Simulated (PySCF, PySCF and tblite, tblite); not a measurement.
# GaMe2(k2-BH4) (C2H10BGa): a path driven as a shift of bonds, and NMR exchange, part 2 of 2

PySCF and tblite. Atoms count from 0.

### 12 Shieldings, start: B3LYP/pcSseg-1 in acetonitrile

The job: settings as JSON, then the geometry in Å.

```
{"job": {"kind": "nmr", "xc": "B3LYP", "basis": "pcSseg-1", "solvent": "acetonitrile", "pop": false}, "charge": 0, "multiplicity": 1}
Ga     0.159144    -0.134493     0.111697
C     -0.333855    -0.602554     1.946271
H     -0.377211    -1.696131     2.067684
H     -1.313331    -0.180269     2.211126
H      0.416681    -0.221670     2.656232
C      1.734577    -0.584502    -0.957556
H      1.673095    -0.133649    -1.957951
H      1.826114    -1.676203    -1.068933
H      2.651589    -0.225350    -0.465324
B     -1.326166     1.123606    -0.940594
H     -2.340557     1.460741    -0.373375
H     -1.119140     1.471408    -2.081022
H     -1.309345    -0.164859    -0.936435
H     -0.342255     1.563452    -0.233986
```

Log:

```text
coarse grid: 47680 points
cycle   1  E = -2031.6354388689  dE = -5.744e-01  |g| = 1.174e+00  |ddm| = 3.194e+00
cycle   2  E = -2031.5288441318  dE =  1.066e-01  |g| = 1.456e+00  |ddm| = 1.491e+00
cycle   3  E = -2031.7912682543  dE = -2.624e-01  |g| = 7.738e-02  |ddm| = 9.281e-01
cycle   4  E = -2031.7917935915  dE = -5.253e-04  |g| = 3.163e-02  |ddm| = 7.004e-02
cycle   5  E = -2031.7921226633  dE = -3.291e-04  |g| = 1.732e-03  |ddm| = 2.901e-02
cycle   6  E = -2031.7921232954  dE = -6.321e-07  |g| = 4.780e-04  |ddm| = 2.285e-03
final grid: 100640 points
cycle   7  E = -2031.7921037829  dE = -3.736e-08  |g| = 5.775e-04  |ddm| = 1.907e-03
cycle   8  E = -2031.7921037458  dE =  3.714e-08  |g| = 7.804e-04  |ddm| = 9.870e-04
cycle   9  E = -2031.7921038441  dE = -9.837e-08  |g| = 2.873e-05  |ddm| = 5.146e-04
cycle  10  E = -2031.7921038443  dE = -1.751e-10  |g| = 7.440e-06  |ddm| = 2.970e-05
converged SCF energy = -2031.7921038443

GIAO shielding tensors (ppm)
atom      isotropic    diamagn.    paramagn.     s11        s22        s33       span
  0 Ga    1173.591    2641.077   -1467.486    925.551   1185.105   1410.117    484.566
  1 C      184.543     253.496     -68.953    173.862    187.788    191.978     18.116
  2 H       31.196      30.152       1.044     26.530     28.200     38.858     12.328
  3 H       31.060      30.958       0.102     25.861     29.161     38.158     12.297
  4 H       31.202      30.151       1.051     26.558     28.177     38.869     12.311
  5 C      184.536     253.495     -68.959    173.873    187.761    191.976     18.103
  6 H       31.062      30.959       0.103     25.861     29.169     38.155     12.293
  7 H       31.201      30.150       1.050     26.553     28.182     38.866     12.313
  8 H       31.200      30.155       1.045     26.540     28.195     38.864     12.324
  9 B      121.431     196.376     -74.945    107.403    127.406    129.484     22.081
 10 H       29.317      30.589      -1.272     27.155     27.523     33.273      6.117
 11 H       29.319      30.594      -1.276     27.154     27.530     33.272      6.118
 12 H       30.948      33.038      -2.090     27.386     27.452     38.006     10.620
 13 H       30.951      33.041      -2.090     27.384     27.458     38.011     10.627
```

Run time: 14 s. Hardware: 1 thread of Arm Neoverse V1, shared host; peak memory 0.85 GiB.

In short: HOMO -7.67 eV, LUMO -0.41 eV; dipole 3.40 D.

### 13 Single-point energy, saddle of leg 1: B3LYP/pcSseg-1 in acetonitrile

The job: settings as JSON, then the geometry in Å.

```
{"job": {"kind": "sp", "xc": "B3LYP", "basis": "pcSseg-1", "solvent": "acetonitrile", "pop": false}, "charge": 0, "multiplicity": 1}
Ga     0.160766    -0.032251     0.117884
C     -0.278455    -0.387533     1.995870
H     -0.742662    -1.383362     2.083674
H     -0.990444     0.353484     2.385980
H      0.628510    -0.386722     2.619721
C      1.735304    -0.645164    -0.878032
H      1.981772     0.050352    -1.693248
H      1.524463    -1.628764    -1.327920
H      2.607871    -0.757295    -0.217163
B     -1.360559     0.930069    -1.038951
H     -2.002685     0.325502    -0.180495
H     -2.016570     1.784892    -1.582507
H     -0.818503     0.176848    -1.848304
H     -0.428807     1.599944    -0.436511
```

Log:

```text
coarse grid: 47680 points
cycle   1  E = -2031.6166716263  dE = -5.525e-01  |g| = 1.180e+00  |ddm| = 3.183e+00
cycle   2  E = -2031.5147095743  dE =  1.020e-01  |g| = 1.452e+00  |ddm| = 1.530e+00
cycle   3  E = -2031.7764288018  dE = -2.617e-01  |g| = 8.017e-02  |ddm| = 9.452e-01
cycle   4  E = -2031.7770594650  dE = -6.307e-04  |g| = 3.397e-02  |ddm| = 7.808e-02
cycle   5  E = -2031.7774409675  dE = -3.815e-04  |g| = 1.503e-03  |ddm| = 3.113e-02
cycle   6  E = -2031.7774413424  dE = -3.749e-07  |g| = 7.532e-04  |ddm| = 2.169e-03
final grid: 100640 points
cycle   7  E = -2031.7774564574  dE =  8.661e-09  |g| = 9.406e-04  |ddm| = 2.227e-03
cycle   8  E = -2031.7774563385  dE =  1.190e-07  |g| = 1.229e-03  |ddm| = 1.655e-03
cycle   9  E = -2031.7774566481  dE = -3.096e-07  |g| = 2.943e-05  |ddm| = 9.022e-04
cycle  10  E = -2031.7774566483  dE = -2.360e-10  |g| = 2.554e-06  |ddm| = 3.965e-05
converged SCF energy = -2031.7774566483
```

Wall time 6.9 s (1 thread of Arm Neoverse V1, shared host); peak memory 0.62 GiB.

Key values: HOMO -7.36 eV, LUMO -0.58 eV; dipole 3.10 D.

### 14 Second level: B3LYP/pcSseg-1 + D3(BJ), IEF-PCM acetonitrile

The job: settings as JSON, then the geometry in Å.

```
{"job": {"charge": 0, "mult": 1, "kind": "pathvar", "motion": "shift", "what": "exchange of bridging and terminal hydrogen", "atoms": [12, 10, 9, 0], "drives": [{"terms": [["d", [12, 0], 1], ["d", [10, 0], -1]], "neg": true, "n": 14}], "study": "path", "level": {"kind": "nmr", "xc": "B3LYP", "basis": "pcSseg-1", "wide": true, "solvent": "acetonitrile"}, "fields": [200, 250, 270], "first": 2, "seed": 296, "refine": {"xc": "PBE0", "basis": "def2-SVP"}}, "charge": 0, "multiplicity": 1}
Ga     0.188473    -0.158229     0.132434
C     -0.339848    -0.635623     2.037422
H     -0.416903    -1.717832     2.179022
H     -1.313559    -0.191648     2.266039
H      0.384996    -0.259820     2.765828
C      1.818795    -0.616488    -0.993439
H      1.719207    -0.155947    -1.981120
H      1.924901    -1.696866    -1.130560
H      2.744029    -0.250438    -0.538374
B     -1.389524     1.176341    -0.985514
H     -2.379767     1.503893    -0.435679
H     -1.189247     1.518445    -2.095973
H     -1.348505    -0.105807    -0.967097
H     -0.403705     1.589547    -0.275156
```

Log:

```text
stationary points (kcal/mol above the start)
  n  kind          group   xTB      DFT    lowest mode
  0  minimum      C2v      0.00     0.00      60.0
  1  saddle       Cs       3.06     9.12    -180.5
  2  minimum      C2v      0.00     0.00      61.3

GFN2-xTB energies: T/K, barrier G, reaction G (kcal/mol), k forward, k back (1/s)
 150.00     2.69     0.01   1.52e+09   1.58e+09
 200.00     2.62     0.01   2.26e+10   2.35e+10
 250.00     2.58     0.02   1.17e+11    1.2e+11
 298.15     2.54     0.02   3.39e+11   3.49e+11
 350.00     2.52     0.02   7.76e+11   7.95e+11
 400.00     2.51     0.02   1.41e+12   1.45e+12
 500.00     2.52     0.02   3.31e+12   3.37e+12

PBE0-D3(BJ)/def2-SVP energies: T/K, barrier G, reaction G (kcal/mol), k forward, k back (1/s)
 150.00     7.68     0.01       82.1       85.7
 200.00     7.61     0.01   8.04e+04   8.32e+04
 250.00     7.56     0.01   5.09e+06   5.25e+06
 298.15     7.53     0.02   7.49e+07    7.7e+07
 350.00     7.51     0.02   5.97e+08   6.11e+08
 400.00     7.50     0.02   2.66e+09   2.72e+09
 500.00     7.51     0.02   2.19e+10   2.23e+10

B3LYP/pcSseg-1 + D3(BJ) energies: T/K, barrier G, reaction G (kcal/mol), k forward, k back (1/s)
 150.00     8.55     0.01       4.41        4.6
 200.00     8.48     0.01   8.97e+03   9.28e+03
 250.00     8.44     0.01   8.81e+05   9.08e+05
 298.15     8.40     0.02   1.72e+07   1.77e+07
 350.00     8.38     0.02    1.7e+08   1.75e+08
 400.00     8.37     0.02    8.9e+08   9.09e+08
 500.00     8.38     0.02   9.09e+09   9.25e+09

B3LYP/pcSseg-1 + D3(BJ), IEF-PCM acetonitrile energies: T/K, barrier G, reaction G (kcal/mol), k forward, k back (1/s)
 150.00     8.74     0.01       2.28       2.38
 200.00     8.68     0.01   5.47e+03   5.66e+03
 250.00     8.63     0.01   5.93e+05   6.11e+05
 298.15     8.60     0.02   1.23e+07   1.27e+07
 350.00     8.58     0.02   1.28e+08   1.32e+08
 400.00     8.57     0.02   6.95e+08    7.1e+08
 500.00     8.57     0.02   7.46e+09   7.59e+09
```

Barriers by level (kcal/mol; entropies in cal/(mol K)). Zero-point and thermal terms come from xTB in every row. ΔG‡ leaves symmetry out; the rate counts equivalent paths (a factor of 4); effective ΔG‡, where given, is the barrier that would give that rate by Eyring's equation alone:

```csv
level,ΔE‡,with zero-point,ΔH‡,ΔS‡,ΔG‡ (298 K),ΔE of reaction,k at 298 K (1/s),effective ΔG‡
GFN2-xTB,3.06,2.91,2.60,0.2,2.54,0.00,3.4e+11,1.72
PBE0-D3(BJ)/def2-SVP,8.05,7.89,7.58,0.2,7.53,0.00,7.5e+07,6.71
B3LYP/pcSseg-1 + D3(BJ),8.92,8.77,8.45,0.2,8.40,0.00,1.7e+07,7.58
"B3LYP/pcSseg-1 + D3(BJ), IEF-PCM acetonitrile",9.12,8.96,8.65,0.2,8.60,0.00,1.2e+07,7.78
```

### 15 Shieldings, start: PBE0/cc-pVDZ

The job: settings as JSON, then the geometry in Å.

```
{"job": {"kind": "nmr", "xc": "PBE0", "basis": "cc-pVDZ", "pop": false}, "charge": 0, "multiplicity": 1}
Ga     0.159144    -0.134493     0.111697
C     -0.333855    -0.602554     1.946271
H     -0.377211    -1.696131     2.067684
H     -1.313331    -0.180269     2.211126
H      0.416681    -0.221670     2.656232
C      1.734577    -0.584502    -0.957556
H      1.673095    -0.133649    -1.957951
H      1.826114    -1.676203    -1.068933
H      2.651589    -0.225350    -0.465324
B     -1.326166     1.123606    -0.940594
H     -2.340557     1.460741    -0.373375
H     -1.119140     1.471408    -2.081022
H     -1.309345    -0.164859    -0.936435
H     -0.342255     1.563452    -0.233986
```

Log:

```text
coarse grid: 47680 points
cycle   1  E = -2031.4294671616  dE = -5.051e-01  |g| = 4.931e-01  |ddm| = 6.488e+00
cycle   2  E = -2031.4257130264  dE =  3.754e-03  |g| = 5.069e-01  |ddm| = 2.287e+00
cycle   3  E = -2031.4986490309  dE = -7.294e-02  |g| = 2.830e-02  |ddm| = 1.140e+00
cycle   4  E = -2031.4988525363  dE = -2.035e-04  |g| = 1.387e-02  |ddm| = 9.315e-02
cycle   5  E = -2031.4989183183  dE = -6.578e-05  |g| = 1.375e-03  |ddm| = 3.674e-02
cycle   6  E = -2031.4989189391  dE = -6.208e-07  |g| = 2.907e-04  |ddm| = 5.053e-03
final grid: 100640 points
cycle   7  E = -2031.4988976280  dE = -3.788e-08  |g| = 2.459e-04  |ddm| = 2.824e-03
cycle   8  E = -2031.4988976320  dE = -3.995e-09  |g| = 2.215e-04  |ddm| = 1.473e-03
cycle   9  E = -2031.4988976459  dE = -1.392e-08  |g| = 2.013e-05  |ddm| = 6.689e-04
cycle  10  E = -2031.4988976460  dE = -8.868e-11  |g| = 3.434e-06  |ddm| = 5.021e-05
converged SCF energy = -2031.4988976460

GIAO shielding tensors (ppm)
atom      isotropic    diamagn.    paramagn.     s11        s22        s33       span
  0 Ga    1437.480    2643.712   -1206.232   1244.030   1484.676   1583.733    339.703
  1 C      200.174     244.659     -44.485    190.440    203.807    206.275     15.835
  2 H       31.275      29.105       2.170     26.563     28.229     39.032     12.469
  3 H       30.850      29.564       1.286     25.533     28.866     38.151     12.618
  4 H       31.283      29.105       2.178     26.598     28.212     39.039     12.442
  5 C      200.171     244.658     -44.487    190.458    203.780    206.274     15.816
  6 H       30.851      29.564       1.286     25.532     28.873     38.148     12.616
  7 H       31.281      29.103       2.178     26.591     28.214     39.037     12.446
  8 H       31.279      29.107       2.172     26.574     28.226     39.038     12.464
  9 B      132.309     198.104     -65.795    119.458    135.784    141.685     22.227
 10 H       28.590      30.328      -1.738     26.385     26.666     32.718      6.333
 11 H       28.591      30.332      -1.741     26.384     26.672     32.716      6.333
 12 H       31.068      33.782      -2.714     27.244     27.323     38.637     11.393
 13 H       31.071      33.785      -2.714     27.242     27.327     38.643     11.401
```

It took 10 s on 1 thread of Arm Neoverse V1, shared host; peak memory 0.57 GiB.

Key values: HOMO -8.03 eV, LUMO -0.46 eV; dipole 2.58 D.

### 16 Single-point energy, saddle of leg 1: PBE0/cc-pVDZ

The job: settings as JSON, then the geometry in Å.

```
{"job": {"kind": "sp", "xc": "PBE0", "basis": "cc-pVDZ", "pop": false}, "charge": 0, "multiplicity": 1}
Ga     0.160766    -0.032251     0.117884
C     -0.278455    -0.387533     1.995870
H     -0.742662    -1.383362     2.083674
H     -0.990444     0.353484     2.385980
H      0.628510    -0.386722     2.619721
C      1.735304    -0.645164    -0.878032
H      1.981772     0.050352    -1.693248
H      1.524463    -1.628764    -1.327920
H      2.607871    -0.757295    -0.217163
B     -1.360559     0.930069    -1.038951
H     -2.002685     0.325502    -0.180495
H     -2.016570     1.784892    -1.582507
H     -0.818503     0.176848    -1.848304
H     -0.428807     1.599944    -0.436511
```

Log:

```text
coarse grid: 47680 points
cycle   1  E = -2031.4135995836  dE = -4.852e-01  |g| = 5.028e-01  |ddm| = 6.471e+00
cycle   2  E = -2031.4119169346  dE =  1.683e-03  |g| = 5.083e-01  |ddm| = 2.308e+00
cycle   3  E = -2031.4858196312  dE = -7.390e-02  |g| = 3.003e-02  |ddm| = 1.135e+00
cycle   4  E = -2031.4860567969  dE = -2.372e-04  |g| = 1.294e-02  |ddm| = 9.240e-02
cycle   5  E = -2031.4861137362  dE = -5.694e-05  |g| = 1.587e-03  |ddm| = 3.363e-02
cycle   6  E = -2031.4861145805  dE = -8.443e-07  |g| = 3.587e-04  |ddm| = 5.541e-03
final grid: 100640 points
cycle   7  E = -2031.4861283210  dE = -4.228e-08  |g| = 3.429e-04  |ddm| = 3.160e-03
cycle   8  E = -2031.4861283261  dE = -5.165e-09  |g| = 3.216e-04  |ddm| = 2.089e-03
cycle   9  E = -2031.4861283572  dE = -3.107e-08  |g| = 2.406e-05  |ddm| = 9.780e-04
cycle  10  E = -2031.4861283574  dE = -1.778e-10  |g| = 2.814e-06  |ddm| = 5.573e-05
converged SCF energy = -2031.4861283574
```

Wall time 5.2 s (1 thread of Arm Neoverse V1, shared host); peak memory 0.56 GiB.

Key values: HOMO -7.68 eV, LUMO -0.60 eV; dipole 2.34 D.

### 17 Second level: PBE0/cc-pVDZ + D3(BJ)

The job: settings as JSON, then the geometry in Å.

```
{"job": {"charge": 0, "mult": 1, "kind": "pathvar", "motion": "shift", "what": "exchange of bridging and terminal hydrogen", "atoms": [12, 10, 9, 0], "drives": [{"terms": [["d", [12, 0], 1], ["d", [10, 0], -1]], "neg": true, "n": 14}], "study": "path", "level": {"kind": "nmr", "xc": "PBE0", "basis": "cc-pVDZ", "wide": true}, "fields": [200, 250, 270], "first": 2, "seed": 296, "refine": {"xc": "PBE0", "basis": "def2-SVP"}}, "charge": 0, "multiplicity": 1}
Ga     0.188473    -0.158229     0.132434
C     -0.339848    -0.635623     2.037422
H     -0.416903    -1.717832     2.179022
H     -1.313559    -0.191648     2.266039
H      0.384996    -0.259820     2.765828
C      1.818795    -0.616488    -0.993439
H      1.719207    -0.155947    -1.981120
H      1.924901    -1.696866    -1.130560
H      2.744029    -0.250438    -0.538374
B     -1.389524     1.176341    -0.985514
H     -2.379767     1.503893    -0.435679
H     -1.189247     1.518445    -2.095973
H     -1.348505    -0.105807    -0.967097
H     -0.403705     1.589547    -0.275156
```

Log:

```text
stationary points (kcal/mol above the start)
  n  kind          group   xTB      DFT    lowest mode
  0  minimum      C2v      0.00     0.00      60.0
  1  saddle       Cs       3.06     7.99    -180.5
  2  minimum      C2v      0.00     0.00      61.3

GFN2-xTB energies: T/K, barrier G, reaction G (kcal/mol), k forward, k back (1/s)
 150.00     2.69     0.01   1.52e+09   1.58e+09
 200.00     2.62     0.01   2.26e+10   2.35e+10
 250.00     2.58     0.02   1.17e+11    1.2e+11
 298.15     2.54     0.02   3.39e+11   3.49e+11
 350.00     2.52     0.02   7.76e+11   7.95e+11
 400.00     2.51     0.02   1.41e+12   1.45e+12
 500.00     2.52     0.02   3.31e+12   3.37e+12

PBE0-D3(BJ)/def2-SVP energies: T/K, barrier G, reaction G (kcal/mol), k forward, k back (1/s)
 150.00     7.68     0.01       82.1       85.7
 200.00     7.61     0.01   8.04e+04   8.32e+04
 250.00     7.56     0.01   5.09e+06   5.25e+06
 298.15     7.53     0.02   7.49e+07    7.7e+07
 350.00     7.51     0.02   5.97e+08   6.11e+08
 400.00     7.50     0.02   2.66e+09   2.72e+09
 500.00     7.51     0.02   2.19e+10   2.23e+10

B3LYP/pcSseg-1 + D3(BJ) energies: T/K, barrier G, reaction G (kcal/mol), k forward, k back (1/s)
 150.00     8.55     0.01       4.41        4.6
 200.00     8.48     0.01   8.97e+03   9.28e+03
 250.00     8.44     0.01   8.81e+05   9.08e+05
 298.15     8.40     0.02   1.72e+07   1.77e+07
 350.00     8.38     0.02    1.7e+08   1.75e+08
 400.00     8.37     0.02    8.9e+08   9.09e+08
 500.00     8.38     0.02   9.09e+09   9.25e+09

PBE0/cc-pVDZ + D3(BJ) energies: T/K, barrier G, reaction G (kcal/mol), k forward, k back (1/s)
 150.00     7.61     0.01        101        105
 200.00     7.55     0.01   9.38e+04   9.71e+04
 250.00     7.50     0.01   5.76e+06   5.94e+06
 298.15     7.47     0.02   8.31e+07   8.53e+07
 350.00     7.45     0.02   6.52e+08   6.67e+08
 400.00     7.44     0.02   2.88e+09   2.94e+09
 500.00     7.44     0.02   2.32e+10   2.37e+10
```

Barriers by level (kcal/mol; entropies in cal/(mol K)). Zero-point and thermal terms come from xTB in every row. ΔG‡ leaves symmetry out; the rate counts equivalent paths (a factor of 4); effective ΔG‡, where given, is the barrier that would give that rate by Eyring's equation alone:

```csv
level,ΔE‡,with zero-point,ΔH‡,ΔS‡,ΔG‡ (298 K),ΔE of reaction,k at 298 K (1/s),effective ΔG‡
GFN2-xTB,3.06,2.91,2.60,0.2,2.54,0.00,3.4e+11,1.72
PBE0-D3(BJ)/def2-SVP,8.05,7.89,7.58,0.2,7.53,0.00,7.5e+07,6.71
B3LYP/pcSseg-1 + D3(BJ),8.92,8.77,8.45,0.2,8.40,0.00,1.7e+07,7.58
PBE0/cc-pVDZ + D3(BJ),7.99,7.83,7.52,0.2,7.47,0.00,8.3e+07,6.65
```

### 18 What came out

What follows sums up all 2 parts.

```
                         quantity                              value
barrier (B3LYP/pcSseg-1 + D3(BJ))   ΔE‡ 8.9, ΔG‡(298 K) 8.4 kcal/mol
               barrier (GFN2-xTB)                   ΔE‡ 3.1 kcal/mol
                    rate at 298 K                        1.7e+07 s⁻¹
                  end of the path  the start, renumbered or mirrored
            coalescence of 1H H10                   191 K at 270 MHz
```

What this shows: The barrier is 8.9 kcal/mol at the DFT level (xTB: 3.1); with thermal terms and the count of paths the DFT value gives a rate of 1.7e+07 s⁻¹ at 298 K. An error of 1.4 kcal/mol changes that rate tenfold. The 1H lines of H10 and its partners, 651 Hz apart at 270 MHz, merge at 191 K, so by this path alone the exchange at 298 K is fast for them; other paths were not followed. B3LYP/pcSseg-1 + D3(BJ), IEF-PCM acetonitrile moves the barrier from 8.9 to 9.1 kcal/mol. PBE0/cc-pVDZ + D3(BJ) moves the barrier from 8.9 to 8.0 kcal/mol.
